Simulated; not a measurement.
**YTaSe3: what a guessed cell relaxes into**

Where does this trial cell of YTaSe3 go when cell and atoms are let free?

Computed with an electronic-structure code (DFT PBE, scalar-relativistic, plane waves, PAW, unless a step's input says otherwise).

## (1) The starting structure

The structure is cubic, space group Pm-3m (No. 221). The conventional cell has a = 5.111 Å, b = 5.111 Å, c = 5.111 Å, α = 90.00°, β = 90.00°, γ = 90.00°. Y (site symmetry m-3m) is surrounded by 12 Se at 3.61 Å. Ta (site symmetry m-3m) has 6 Se at 2.56 Å as nearest neighbours. Se (site symmetry 4/mmm) has 2 Ta at 2.56 Å and 4 Y at 3.61 Å as nearest neighbours.

Structure file:

```xyz
5
Lattice="5.1106 0.0000 0.0000 0.0000 5.1106 0.0000 0.0000 0.0000 5.1106" Properties=species:S:1:pos:R:3 pbc="T T T"
Y     2.5553    2.5553    2.5553
Ta    0.0000    0.0000    0.0000
Se    2.5553    0.0000    0.0000
Se    0.0000    2.5553    0.0000
Se    0.0000    0.0000    2.5553
```

The cell is invented: perovskite family, tilts a0a0a0 (Pm-3m, No. 221). Its size is a rough estimate.

## (2) Probe: one point on a coarse mesh

File input.yaml:

```yaml
crystal:
  lattice:
    - [5.11060016, 0.0, 0.0]
    - [0.0, 5.11060016, 0.0]
    - [0.0, 0.0, 5.11060016]
  atoms:
    - { symbol: "Y", position: [0.5, 0.5, 0.5] }
    - { symbol: Ta, position: [0.0, 0.0, 0.0] }
    - { symbol: Se, position: [0.5, 0.0, 0.0] }
    - { symbol: Se, position: [0.0, 0.5, 0.0] }
    - { symbol: Se, position: [0.0, 0.0, 0.5] }
basis:
  ecutwfc: 420
kpoints:
  mp_grid: { grid: [4, 4, 4] }
hamiltonian:
  xc: pbe
scf:
  occupations: { method: gaussian, width: 0.1 }
  lower_state_search: "off"
output:
  forces: true
  stress: true
  eigenvalues: true
```

Run with:

```
$ dft run input.yaml --threads 1 --pin off --max-ram 2048MiB --backend cpu --events-out ev --progress --plain --runs-dir out
```

What it wrote, cut to the lines that bear on the results:

```text
Warning: RAYON_NUM_THREADS=1 ignored (pool sized by the plan → 1); use --threads N
[...]
Pseudopotentials: kind: paw
Pseudopotential: Y, paw, valence charge 11, recommended cutoff 420 eV (normal), Y.paw
Pseudopotential: Ta, paw, valence charge 13, recommended cutoff 420 eV (normal), Ta.paw
Pseudopotential: Se, paw, valence charge 16, recommended cutoff 420 eV (normal), Se.paw
Functional definition: PBE
[...]
Crystal: 5 atoms, lattice volume = 133.480 Å³
Basis set: ecut = 420 eV, 2553 PW (Γ), exchange–correlation on 72×72×72 points (8 copies of the dense FFT grid, shifted against one another)
Bands: 44, of which v1, the nominal top of the filled ones, is band 36 counted from 1 (35 counted from 0)
Symmetry: 48 space group operations
[...]
SCF converged after 7 iterations
Free energy (F): -30190.794579 eV
[...]
E sigma→0 (E₀):  -30190.778987 eV
Entropy (-TS):   -0.031183 eV (-6.237 meV/atom)
Fermi energy:    10.380755 eV
[...]
--- Forces (eV/Å), atoms counted from 1 ---
  atom   1  Y      0.00000000    -0.00000000     0.00000000
  atom   2  Ta    -0.00000000     0.00000000     0.00000000
  atom   3  Se     0.00000000    -0.00000000     0.00000000
  atom   4  Se     0.00000000     0.00000000     0.00000000
  atom   5  Se     0.00000000     0.00000000     0.00000000
[...]
--- Stress (GPa, compression-positive) ---
       -4.243644       0.000000      -0.000000
        0.000000      -4.243644      -0.000000
        0.000000      -0.000000      -4.243644
  P = ⅓ Tr σ = -4.2436 GPa (-42.436 kbar)
--- Band table (eV; the first three rows and the last of 10) ---
[...]
```

Wall time 2.1 s (1 thread of Intel Xeon 6975P-C (Granite Rapids), shared host); peak memory 0.52 GiB.

Read-out: pressure -4.2 GPa, largest force 0.00 eV/Å, gap on this mesh none (metal). A guess like this is first relaxed loosely on the coarse mesh.

## (3) Spin check on a coarse mesh

Edit input.yaml of step 2 so:

```diff
@@ -7,3 +7,3 @@
     - { symbol: "Y", position: [0.5, 0.5, 0.5] }
-    - { symbol: Ta, position: [0.0, 0.0, 0.0] }
+    - { symbol: Ta, position: [0.0, 0.0, 0.0], spin: 1.0 }
     - { symbol: Se, position: [0.5, 0.0, 0.0] }
@@ -24 +24,4 @@
   eigenvalues: true
+  populations: true
+magnetization:
+  spin_polarized: true
```

Run with:

```
$ dft run input.yaml --threads 1 --pin off --max-ram 2048MiB --backend cpu --events-out ev --progress --plain --runs-dir out
```

What it wrote, cut to the lines that bear on the results:

```text
[...]
SCF converged after 17 iterations
Magnetization: 0.5099 μB (36.2550 up, 35.7450 down)
Absolute magnetization: 0.5103 μB (∫|ρ↑−ρ↓|, with the PAW one-centre terms)
Spin contamination: 0.0032 ħ² per cell (⟨S²⟩ above its minimum at these occupations)
[...]
        0.000000      -4.192029      -0.000000
        0.000000      -0.000000      -4.192029
  P = ⅓ Tr σ = -4.1920 GPa (-41.920 kbar)
--- Band table (eV; the first three rows and the last of 20) ---
[...]
--- Löwdin populations: 5 sites ---
  site symbol       q [e]    m [muB]
     0      Y     10.1243     0.1274
     1     Ta     12.5515     0.3558
     2     Se     16.3724     0.0043
     3     Se     16.3724     0.0043
     4     Se     16.3724     0.0043
  spilling = 0.002876 (of n_electrons = 72.000000)
```

Wall time 7 s (1 thread of Intel Xeon 6975P-C (Granite Rapids), shared host); peak memory 0.56 GiB.

Site by site:

| atom | moment in the atom's sphere (μB) | Löwdin electrons |
| --- | --- | --- |
| Y1 | 0.08 | 10.12 |
| Ta2 | 0.21 | 12.55 |
| Se3 | 0.01 | 16.37 |
| Se4 | 0.01 | 16.37 |
| Se5 | 0.01 | 16.37 |

The Löwdin counts miss 0.21 of the 72 electrons, which the atomic orbitals do not span, so they are no charges.

The same cell is solved with trial moments on Ta. The largest site moment that stays is 0.21 μB and the cell's total 0.51 μB. The workflow keeps spin only above 0.25 μB on a site, so the next run goes without spin, although a moment survived, so a magnetic state may lie a little lower.

(Continued in part 2 of 3.)
